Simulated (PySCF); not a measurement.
# SmCl2+: ligand-field states

What do calculations give for the ligand-field states of SmCl2+?

Computed with PySCF 2.14.0 and routines of our own; the level stands in each step. Atoms count from 0.

## Step 1: The system as given

3 atoms, charge 1, states of the metal's open shell are computed; geometry from: model geometry, bond lengths from ionic radii.

## Step 2: Ligand-field states: state-averaged CASSCF

The job: settings as JSON, then the geometry in Å.

```
{"job": {"kind": "lf", "basis": {"metal": "x2c-TZVPall", "ligand": "x2c-SVPall"}, "nevpt": false, "roots": {"6": 21, "4": 128, "2": 130}}, "charge": 1, "metal": "Sm", "open_shell": "f5"}
Sm     0.000000     0.000000     0.000000
Cl     0.000000     0.000000     2.428000
Cl     0.000000     0.000000    -2.428000
```

Method: state-averaged CASSCF of the metal f shell, state-interaction spin-orbit coupling.

The run is started by

```sh
$ OMP_NUM_THREADS=1 python lf_run.py task.json out
```

This one command runs all jobs of the session in turn.

The program printed:

```text
basis functions 140, electrons 95, active (5e, 7o)
stage 1: DIIS on the effective Fock matrix, level shift 0.30
cycle   1  E = -11344.3098284398  dE = -1.134e+04  max|g| = 8.317e-01
cycle   2  E = -11344.4716753142  dE = -1.618e-01  max|g| = 1.582e-01
cycle   3  E = -11343.6943381812  dE =  7.773e-01  max|g| = 1.234e+00
cycle   4  E = -11342.9411363018  dE =  7.532e-01  max|g| = 1.868e+00
cycle   5  E = -11340.1500758330  dE =  2.791e+00  max|g| = 2.993e+00
cycle   6  E = -11338.8596989237  dE =  1.290e+00  max|g| = 3.106e+00
cycle   7  E = -11338.7746858058  dE =  8.501e-02  max|g| = 2.924e+00
cycle   8  E = -11340.9829506935  dE = -2.208e+00  max|g| = 2.790e+00
cycle   9  E = -11340.3239867966  dE =  6.590e-01  max|g| = 2.708e+00
cycle  10  E = -11341.6901500874  dE = -1.366e+00  max|g| = 2.445e+00
cycle  11  E = -11340.8414024013  dE =  8.487e-01  max|g| = 2.704e+00
cycle  12  E = -11341.2123226324  dE = -3.709e-01  max|g| = 2.636e+00
cycle  13  E = -11337.9584261943  dE =  3.254e+00  max|g| = 3.738e+00
cycle  14  E = -11336.5443438298  dE =  1.414e+00  max|g| = 4.292e+00
cycle  15  E = -11341.4310050118  dE = -4.887e+00  max|g| = 2.702e+00
stage 2: quasi-Newton rotations from the point of smallest gradient
cycle  17  E = -11344.5022642644  dE = -3.059e-02  max|g| = 3.496e-02
cycle  18  E = -11344.5050501836  dE = -2.786e-03  max|g| = 3.915e-02
cycle  19  E = -11344.5058649256  dE = -8.147e-04  max|g| = 1.385e-02
cycle  20  E = -11344.5059280699  dE = -6.314e-05  max|g| = 1.499e-03
cycle  21  E = -11344.5059327113  dE = -4.641e-06  max|g| = 5.918e-04
cycle  22  E = -11344.5059332524  dE = -5.411e-07  max|g| = 1.305e-04
cycle  23  E = -11344.5059332706  dE = -1.819e-08  max|g| = 3.772e-05
cycle  24  E = -11344.5059332725  dE = -1.985e-09  max|g| = 8.901e-06
converged average energy = -11344.5059332725

 mult deg   label        CASSCF/cm-1   NEVPT2/cm-1
   6   2   6Deltau             0.0
   6   2   6Piu               35.3
   6   1   6Sigmau+          170.5
   6   2   6Phiu             503.3
   6   2   6Gammau          1639.6
   6   2   6Hu              2750.7
   6   2   6Phiu            6810.6
   6   2   6Deltau          7623.7
   6   2   6Piu             7972.8
   6   1   6Sigmau+         8366.4
   4   2   4Lu             21982.3
   4   2   4Deltau         22139.9
   4   2   4Ku             22150.8
   4   2   4Phiu           22153.2
   4   2   4Deltau         22179.3
   4   2   4Piu            22281.9
   4   1   4Sigmau-        22333.9
   4   2   4Gammau         22378.8
   4   2   4Mu             22467.1
   4   2   4Iu             22525.5
   4   1   4Sigmau+        22725.0
   4   2   4Piu            22748.2
   4   2   4Phiu           22831.7
   4   2   4Hu             22838.0
   4   2   4Hu             22903.6
   4   2   4Gammau         23212.5
   4   1   4Sigmau-        23259.0
   4   2   4Phiu           23443.3
   4   2   4Piu            23448.4
   4   2   4Deltau         23599.8
   4   2   4Iu             23668.3
   4   2   4Piu            23764.6
   4   1   4Sigmau+        23784.1
   4   2   4Deltau         24332.4
   4   2   4Phiu           24524.0
   4   2   4Gammau         24629.9
   4   2   4Phiu           26445.9
   4   2   4Gammau         26478.0
   4   2   4Deltau         26503.4
   4   2   4Hu             26528.1
   4   2   4Piu            26550.6
   4   1   4Sigmau+        26570.0
   4   2   4Iu             26673.5
   4   2   4Ku             26773.3
   4   1   4Sigmau-        28172.4
   4   2   4Lu             28214.5
   4   2   4Piu            28243.0
   4   2   4Deltau         28405.8
   4   2   4Phiu           28595.8
   4   2   4Gammau         28810.4
   4   2   4Ku             28925.0
   4   2   4Hu             28987.7
   4   2   4Iu             29123.0
   4   2   4Piu            29539.2
   4   2   4Deltau         29756.7
   4   1   4Sigmau-        30143.0
   6   2   6Piu            30661.9
   4   1   4Sigmau+        30888.9
   4   2   4Piu            31064.1
   4   2   4Gammau         31263.9

spin-orbit levels / cm-1
      0.00  x2  6Piu 0.40 6Deltau 0.27 6Sigmau+ 0.22
    278.50  x2  6Deltau 0.31 6Piu 0.28 6Phiu 0.21
    953.65  x2  6Deltau 0.33 6Phiu 0.28 6Piu 0.18
   1084.68  x2  6Deltau 0.44 6Piu 0.27 6Phiu 0.21
   1568.76  x2  6Piu 0.28 6Sigmau+ 0.25 6Phiu 0.23
   2020.86  x2  6Phiu 0.36 6Deltau 0.33 6Gammau 0.15
   2280.09  x2  6Gammau 0.27 6Hu 0.23 6Piu 0.22
   2365.55  x2  6Phiu 0.35 6Deltau 0.33 6Piu 0.19
   2752.13  x2  6Piu 0.39 6Gammau 0.36 6Deltau 0.17
   3270.39  x2  6Hu 0.45 6Sigmau+ 0.24 6Phiu 0.15
   3418.31  x2  6Phiu 0.45 6Deltau 0.27 6Gammau 0.22
   3476.35  x2  6Gammau 0.29 6Piu 0.27 6Hu 0.24
   3683.97  x2  6Deltau 0.43 6Phiu 0.25 6Piu 0.18
   3988.20  x2  6Piu 0.44 6Gammau 0.28 6Phiu 0.18
   4383.46  x2  6Sigmau+ 0.30 6Gammau 0.22 6Hu 0.21
   4690.29  x2  6Hu 0.42 6Piu 0.33 6Phiu 0.23
   4932.43  x2  6Deltau 0.41 6Hu 0.29 6Gammau 0.28
   5078.79  x2  6Piu 0.45 6Deltau 0.40 6Phiu 0.08
   5140.63  x2  6Phiu 0.51 6Gammau 0.38 6Hu 0.09
   5270.73  x2  6Phiu 0.29 6Sigmau+ 0.26 6Deltau 0.21
   5610.49  x2  6Gammau 0.30 6Piu 0.24 6Phiu 0.20
   5918.32  x2  6Deltau 0.28 6Gammau 0.24 6Hu 0.23
   6241.40  x2  6Hu 0.43 6Phiu 0.28 6Deltau 0.26
   6657.54  x2  6Piu 0.46 6Sigmau+ 0.39 6Deltau 0.10
   6658.06  x2  6Piu 0.43 6Sigmau+ 0.25 6Deltau 0.23
   6681.91  x2  6Hu 0.47 6Phiu 0.37 6Gammau 0.14
   6748.45  x2  6Deltau 0.34 6Piu 0.25 6Phiu 0.23
   7086.07  x2  6Phiu 0.36 6Gammau 0.30 6Deltau 0.20
   7193.55  x2  6Gammau 0.67 6Hu 0.30
   7622.82  x2  6Gammau 0.47 6Phiu 0.24 6Hu 0.21
```

It took 23 s on 1 thread of Arm Neoverse V1, shared host; peak memory 0.47 GiB.

In short:

| quantity | value |
| --- | --- |
| spin-orbit constant ζ | 1210 cm⁻¹ |

Powder susceptibility:

| T (K) | χT (cm³ K/mol) | μ(eff) |
| --- | --- | --- |
| 2 | 0.037 | 0.55 |
| 5 | 0.039 | 0.56 |
| 10 | 0.043 | 0.58 |
| 20 | 0.050 | 0.63 |
| 30 | 0.056 | 0.67 |
| 50 | 0.070 | 0.75 |
| 75 | 0.087 | 0.84 |
| 100 | 0.107 | 0.92 |
| 150 | 0.150 | 1.09 |
| 200 | 0.196 | 1.25 |
| 250 | 0.244 | 1.40 |
| 300 | 0.294 | 1.53 |

The fields below are evaluated on a grid from the run's orbitals.

The spin density lies nearest to Sm0 100 %.

## Step 3: Ligand-field states: state-averaged CASSCF (bond angle at 170°)

The job: settings as JSON, then the geometry in Å.

```
{"job": {"kind": "lf", "basis": {"metal": "x2c-TZVPall", "ligand": "x2c-SVPall"}, "nevpt": false, "roots": {"6": 21, "4": 128, "2": 130}, "reuse": true}, "charge": 1, "metal": "Sm", "open_shell": "f5"}
Sm     0.000000     0.000000     0.000000
Cl     0.211614     0.000000     2.418761
Cl     0.211614     0.000000    -2.418761
```

Level: state-averaged CASSCF of the metal f shell, state-interaction spin-orbit coupling.

The program printed:

```text
basis functions 140, electrons 95, active (5e, 7o)
start from the orbitals of the previous structure
stage 1: DIIS on the effective Fock matrix, level shift 0.30
cycle   1  E = -11343.8958895156  dE = -1.134e+04  max|g| = 8.419e+00
cycle   2  E = -11344.1040974651  dE = -2.082e-01  max|g| = 9.127e-01
cycle   3  E = -11344.3199765242  dE = -2.159e-01  max|g| = 5.364e-01
cycle   4  E = -11344.3230982704  dE = -3.122e-03  max|g| = 3.704e-01
cycle   5  E = -11344.4619271373  dE = -1.388e-01  max|g| = 1.458e-01
cycle   6  E = -11344.4387223703  dE =  2.320e-02  max|g| = 2.522e-01
cycle   7  E = -11344.3584756382  dE =  8.025e-02  max|g| = 4.735e-01
cycle   8  E = -11344.0387345738  dE =  3.197e-01  max|g| = 8.621e-01
cycle   9  E = -11342.3232567873  dE =  1.715e+00  max|g| = 2.297e+00
cycle  10  E = -11339.0083488139  dE =  3.315e+00  max|g| = 3.589e+00
cycle  11  E = -11335.5410559895  dE =  3.467e+00  max|g| = 4.700e+00
cycle  12  E = -11332.6802431575  dE =  2.861e+00  max|g| = 5.377e+00
cycle  13  E = -11329.4520094651  dE =  3.228e+00  max|g| = 5.971e+00
cycle  14  E = -11327.1041597091  dE =  2.348e+00  max|g| = 6.189e+00
cycle  15  E = -11323.5833228311  dE =  3.521e+00  max|g| = 4.905e+00
stage 2: quasi-Newton rotations from the point of smallest gradient
cycle  17  E = -11344.5014389939  dE = -3.951e-02  max|g| = 9.798e-02
cycle  18  E = -11344.5059622107  dE = -4.523e-03  max|g| = 3.815e-02
cycle  19  E = -11344.5068791651  dE = -9.170e-04  max|g| = 3.941e-03
cycle  20  E = -11344.5069108407  dE = -3.168e-05  max|g| = 1.865e-03
cycle  21  E = -11344.5069152940  dE = -4.453e-06  max|g| = 6.525e-04
cycle  22  E = -11344.5069158230  dE = -5.291e-07  max|g| = 1.358e-04
cycle  23  E = -11344.5069158746  dE = -5.160e-08  max|g| = 7.532e-05
cycle  24  E = -11344.5069158805  dE = -5.872e-09  max|g| = 1.779e-05
cycle  25  E = -11344.5069158810  dE = -4.366e-10  max|g| = 6.569e-06
converged average energy = -11344.5069158810

 mult deg   label        CASSCF/cm-1   NEVPT2/cm-1
   6   1   6B1                 0.0
   6   1   6A2                 0.0
   6   1   6B2                18.9
   6   1   6A1                24.5
   6   1   6B1               143.9
   6   1   6B2               493.2
   6   1   6A1               493.2
   6   1   6B1              1591.2
   6   1   6A2              1591.2
   6   1   6B2              2684.1
   6   1   6A1              2684.1
   6   1   6B2              6792.8
   6   1   6A1              6792.8
   6   1   6B1              7587.6
   6   1   6A2              7587.6
   6   1   6B2              7929.5
   6   1   6A1              7939.7
   6   1   6B1              8312.8
   4   1   4B1             21986.1
   4   1   4A2             21986.1
   4   1   4B1             22144.8
   4   1   4A2             22144.8
   4   1   4B2             22146.2
   4   1   4A1             22146.2
   4   1   4B2             22151.8
   4   1   4A1             22151.8
   4   1   4B1             22168.0
   4   1   4A2             22168.0
   4   1   4A1             22261.4
   4   1   4B2             22262.0
   4   1   4A2             22309.8
   4   1   4B1             22365.3
   4   1   4A2             22365.3
   4   1   4B2             22436.5
   4   1   4A1             22436.5
   4   1   4B1             22513.9
   4   1   4A2             22513.9
   4   1   4B1             22707.7
   4   1   4A1             22720.2
   4   1   4B2             22723.3
   4   1   4B2             22803.4
   4   1   4A1             22803.4
   4   1   4B2             22812.5
   4   1   4A1             22812.5
   4   1   4B2             22879.6
   4   1   4A1             22879.6
   4   1   4B1             23182.0
   4   1   4A2             23182.0
   4   1   4A2             23243.1
   4   1   4B2             23409.8
   4   1   4A1             23409.8
   4   1   4B2             23430.0
   4   1   4A1             23438.1
   4   1   4B1             23565.4
   4   1   4A2             23565.6
   4   1   4B1             23622.0
   4   1   4A2             23622.0
   4   1   4B2             23723.4
   4   1   4A1             23728.7
   4   1   4B1             23744.4

spin-orbit levels / cm-1
      0.00  x2  6B1 0.22 6A1 0.20 6B2 0.20
    278.74  x2  6A2 0.16 6B1 0.16 6B2 0.14
    951.92  x2  6A2 0.16 6B1 0.16 6B2 0.14
   1089.87  x2  6B1 0.22 6A2 0.22 6A1 0.14
   1558.41  x2  6B1 0.25 6B2 0.14 6A1 0.14
   2017.98  x2  6B2 0.18 6A1 0.18 6A2 0.16
   2256.15  x2  6B1 0.15 6A2 0.13 6B1 0.13
   2369.11  x2  6B2 0.17 6A1 0.17 6B1 0.16
   2740.53  x2  6B2 0.20 6A1 0.19 6B1 0.18
   3242.99  x2  6B1 0.24 6B2 0.23 6A1 0.23
   3412.02  x2  6B2 0.22 6A1 0.22 6A2 0.13
   3455.20  x2  6A2 0.14 6B1 0.14 6B2 0.14
   3688.93  x2  6B1 0.21 6A2 0.21 6B1 0.13
   3978.92  x2  6B2 0.22 6A1 0.22 6A2 0.13
   4362.93  x2  6B1 0.31 6A2 0.11 6B1 0.11
   4667.60  x2  6B2 0.21 6A1 0.21 6B2 0.17
   4911.99  x2  6A2 0.20 6B1 0.20 6B2 0.15
   5084.27  x2  6A1 0.23 6B2 0.22 6B1 0.20
   5123.70  x2  6B2 0.25 6A1 0.25 6A2 0.19
   5269.06  x2  6B1 0.26 6A1 0.15 6B2 0.15
   5595.21  x2  6B1 0.19 6B1 0.15 6A2 0.15
   5901.20  x2  6A2 0.14 6B1 0.14 6A2 0.12
   6222.18  x2  6B2 0.21 6A1 0.21 6B2 0.14
   6652.63  x2  6B2 0.23 6A1 0.23 6B2 0.19
   6654.07  x2  6B1 0.39 6A1 0.24 6B2 0.23
   6658.57  x2  6B1 0.25 6A1 0.21 6B2 0.21
   6751.59  x2  6A2 0.17 6B1 0.17 6B2 0.13
   7077.07  x2  6B2 0.18 6A1 0.18 6A2 0.15
   7153.03  x2  6B1 0.33 6A2 0.33 6B2 0.15
   7596.23  x2  6B1 0.23 6A2 0.23 6B2 0.13
```

Run time: 16 s. Hardware: 1 thread of Arm Neoverse V1, shared host; peak memory 0.47 GiB.

Warnings kept with the result: spin Hamiltonian not valid, low-lying orbital states.

In short:

| quantity | value |
| --- | --- |
| spin-orbit constant ζ | 1210 cm⁻¹ |

Powder susceptibility:

| T (K) | χT (cm³ K/mol) | μ(eff) |
| --- | --- | --- |
| 2 | 0.037 | 0.55 |
| 20 | 0.050 | 0.63 |
| 100 | 0.107 | 0.93 |
| 300 | 0.294 | 1.53 |

## Step 4: Ligand-field states: state-averaged CASSCF (bond angle at 160°)

The job, as its differences from that of step 3:

```diff
@@ -2,3 +2,3 @@
 Sm     0.000000     0.000000     0.000000
-Cl     0.211614     0.000000     2.418761
-Cl     0.211614     0.000000    -2.418761
+Cl     0.421618     0.000000     2.391113
+Cl     0.421618     0.000000    -2.391113
```

Method: state-averaged CASSCF of the metal f shell, state-interaction spin-orbit coupling.

The program printed:

```text
basis functions 140, electrons 95, active (5e, 7o)
start from the orbitals of the previous structure
stage 1: DIIS on the effective Fock matrix, level shift 0.30
cycle   1  E = -11343.9126410990  dE = -1.134e+04  max|g| = 7.633e+00
cycle   2  E = -11343.8283388988  dE =  8.430e-02  max|g| = 1.162e+00
cycle   3  E = -11344.0855013570  dE = -2.572e-01  max|g| = 9.107e-01
cycle   4  E = -11344.3409090333  dE = -2.554e-01  max|g| = 2.563e-01
cycle   5  E = -11344.3203808935  dE =  2.053e-02  max|g| = 5.057e-01
cycle   6  E = -11343.3290396637  dE =  9.913e-01  max|g| = 1.600e+00
cycle   7  E = -11339.6875752845  dE =  3.641e+00  max|g| = 3.477e+00
cycle   8  E = -11332.5825452267  dE =  7.105e+00  max|g| = 5.016e+00
cycle   9  E = -11327.3586312149  dE =  5.224e+00  max|g| = 6.138e+00
cycle  10  E = -11323.9363121226  dE =  3.422e+00  max|g| = 4.789e+00
cycle  11  E = -11323.0706057424  dE =  8.657e-01  max|g| = 4.855e+00
cycle  12  E = -11323.5065083023  dE = -4.359e-01  max|g| = 4.851e+00
cycle  13  E = -11324.7655923896  dE = -1.259e+00  max|g| = 5.278e+00
cycle  14  E = -11325.8083950886  dE = -1.043e+00  max|g| = 5.501e+00
cycle  15  E = -11327.6095964881  dE = -1.801e+00  max|g| = 6.182e+00
stage 2: quasi-Newton rotations from the point of smallest gradient
cycle  17  E = -11344.4916923087  dE = -1.508e-01  max|g| = 1.869e-01
cycle  18  E = -11344.5073708573  dE = -1.568e-02  max|g| = 5.554e-02
cycle  19  E = -11344.5092794685  dE = -1.909e-03  max|g| = 1.299e-02
cycle  20  E = -11344.5095142876  dE = -2.348e-04  max|g| = 7.625e-03
cycle  21  E = -11344.5095389343  dE = -2.465e-05  max|g| = 1.056e-03
cycle  22  E = -11344.5095404066  dE = -1.472e-06  max|g| = 4.825e-04
cycle  23  E = -11344.5095407235  dE = -3.169e-07  max|g| = 1.068e-04
cycle  24  E = -11344.5095407390  dE = -1.549e-08  max|g| = 3.112e-05
cycle  25  E = -11344.5095407406  dE = -1.550e-09  max|g| = 6.490e-06
converged average energy = -11344.5095407406

 mult deg   label        CASSCF/cm-1   NEVPT2/cm-1
   6   1   6B2                 0.0
   6   1   6A1                18.7
   6   1   6A2                24.7
   6   1   6B1                24.8
   6   1   6B1                98.5
   6   1   6B2               491.2
   6   1   6A1               491.2
   6   1   6B1              1483.6
   6   1   6A2              1483.6
   6   1   6B2              2524.0
   6   1   6A1              2524.0
   6   1   6B2              6770.4
   6   1   6A1              6770.4
   6   1   6A2              7514.7
   6   1   6B1              7514.8
   6   1   6B2              7835.0
   6   1   6A1              7874.4
   6   1   6B1              8190.1
   4   1   4B1             22021.6
   4   1   4A2             22021.6
   4   1   4B2             22151.3
   4   1   4A1             22151.3
   4   1   4A2             22156.6
   4   1   4B1             22156.9
   4   1   4B2             22178.1
   4   1   4A1             22178.1
   4   1   4A2             22186.7
   4   1   4B1             22187.0
   4   1   4A1             22229.3
   4   1   4B2             22231.6
   4   1   4A2             22268.3
   4   1   4B1             22352.8
   4   1   4A2             22352.8
   4   1   4B2             22380.4
   4   1   4A1             22380.4
   4   1   4B1             22507.8
   4   1   4A2             22507.8
   4   1   4A1             22665.1
   4   1   4B2             22676.5
   4   1   4B1             22684.3
   4   1   4A1             22751.1
   4   1   4B2             22751.6
   4   1   4A1             22768.2
   4   1   4B2             22768.4
   4   1   4B2             22840.6
   4   1   4A1             22840.6
   4   1   4B1             23122.1
   4   1   4A2             23122.1
   4   1   4A2             23225.4
   4   1   4B2             23340.7
   4   1   4A1             23340.9
   4   1   4B2             23402.6
   4   1   4A1             23434.7
   4   1   4B1             23492.4
   4   1   4A2             23494.9
   4   1   4B1             23517.4
   4   1   4A2             23517.4
   4   1   4B2             23633.7
   4   1   4A1             23654.2
   4   1   4B1             23660.5

spin-orbit levels / cm-1
      0.00  x2  6B1 0.22 6A1 0.21 6B2 0.20
    279.16  x2  6A2 0.15 6B1 0.15 6B2 0.15
    945.46  x2  6A2 0.16 6B1 0.16 6B2 0.14
   1103.96  x2  6B1 0.22 6A2 0.22 6A1 0.15
   1529.84  x2  6B1 0.25 6B2 0.14 6A1 0.13
   2007.81  x2  6B2 0.18 6A1 0.18 6A2 0.16
   2187.52  x2  6B1 0.14 6B2 0.14 6A1 0.14
   2378.46  x2  6B2 0.17 6A1 0.17 6B1 0.17
   2709.31  x2  6B2 0.19 6A1 0.19 6B1 0.18
   3168.42  x2  6B1 0.24 6B2 0.22 6A1 0.22
   3391.69  x2  6B2 0.22 6A1 0.22 6B1 0.13
   3394.84  x2  6A1 0.14 6B2 0.14 6A2 0.13
   3701.91  x2  6B1 0.22 6A2 0.21 6B1 0.13
   3955.52  x2  6B2 0.23 6A1 0.22 6A2 0.13
   4306.78  x2  6B1 0.31 6A2 0.12 6B1 0.12
   4604.89  x2  6B2 0.21 6A1 0.21 6B2 0.17
   4853.85  x2  6A2 0.20 6B1 0.20 6A1 0.16
   5073.72  x2  6A1 0.23 6B2 0.23 6B1 0.20
   5098.65  x2  6A1 0.23 6B2 0.22 6B1 0.20
   5265.49  x2  6B1 0.27 6A1 0.14 6B2 0.14
   5554.96  x2  6B1 0.19 6A2 0.14 6B1 0.14
   5852.68  x2  6A2 0.14 6B1 0.14 6A2 0.13
   6168.43  x2  6B2 0.21 6A1 0.21 6A2 0.14
   6572.29  x2  6B2 0.24 6A1 0.24 6B2 0.20
   6645.33  x2  6B1 0.37 6A1 0.27 6B2 0.20
   6660.51  x2  6B1 0.24 6B2 0.23 6A1 0.20
   6760.85  x2  6A2 0.18 6B1 0.17 6B2 0.14
   7040.38  x2  6A2 0.33 6B1 0.33 6A1 0.16
   7055.79  x2  6B2 0.19 6A1 0.19 6A2 0.13
   7526.24  x2  6B1 0.23 6A2 0.23 6B2 0.14
```

Wall time 16 s (1 thread of Arm Neoverse V1, shared host); peak memory 0.47 GiB.

Warnings kept with the result: spin Hamiltonian not valid, low-lying orbital states.

Key values:

| quantity | value |
| --- | --- |
| spin-orbit constant ζ | 1210 cm⁻¹ |

Powder susceptibility:

| T (K) | χT (cm³ K/mol) | μ(eff) |
| --- | --- | --- |
| 2 | 0.037 | 0.55 |
| 20 | 0.050 | 0.63 |
| 100 | 0.108 | 0.93 |
| 300 | 0.294 | 1.53 |

[end of part 1 of 2]
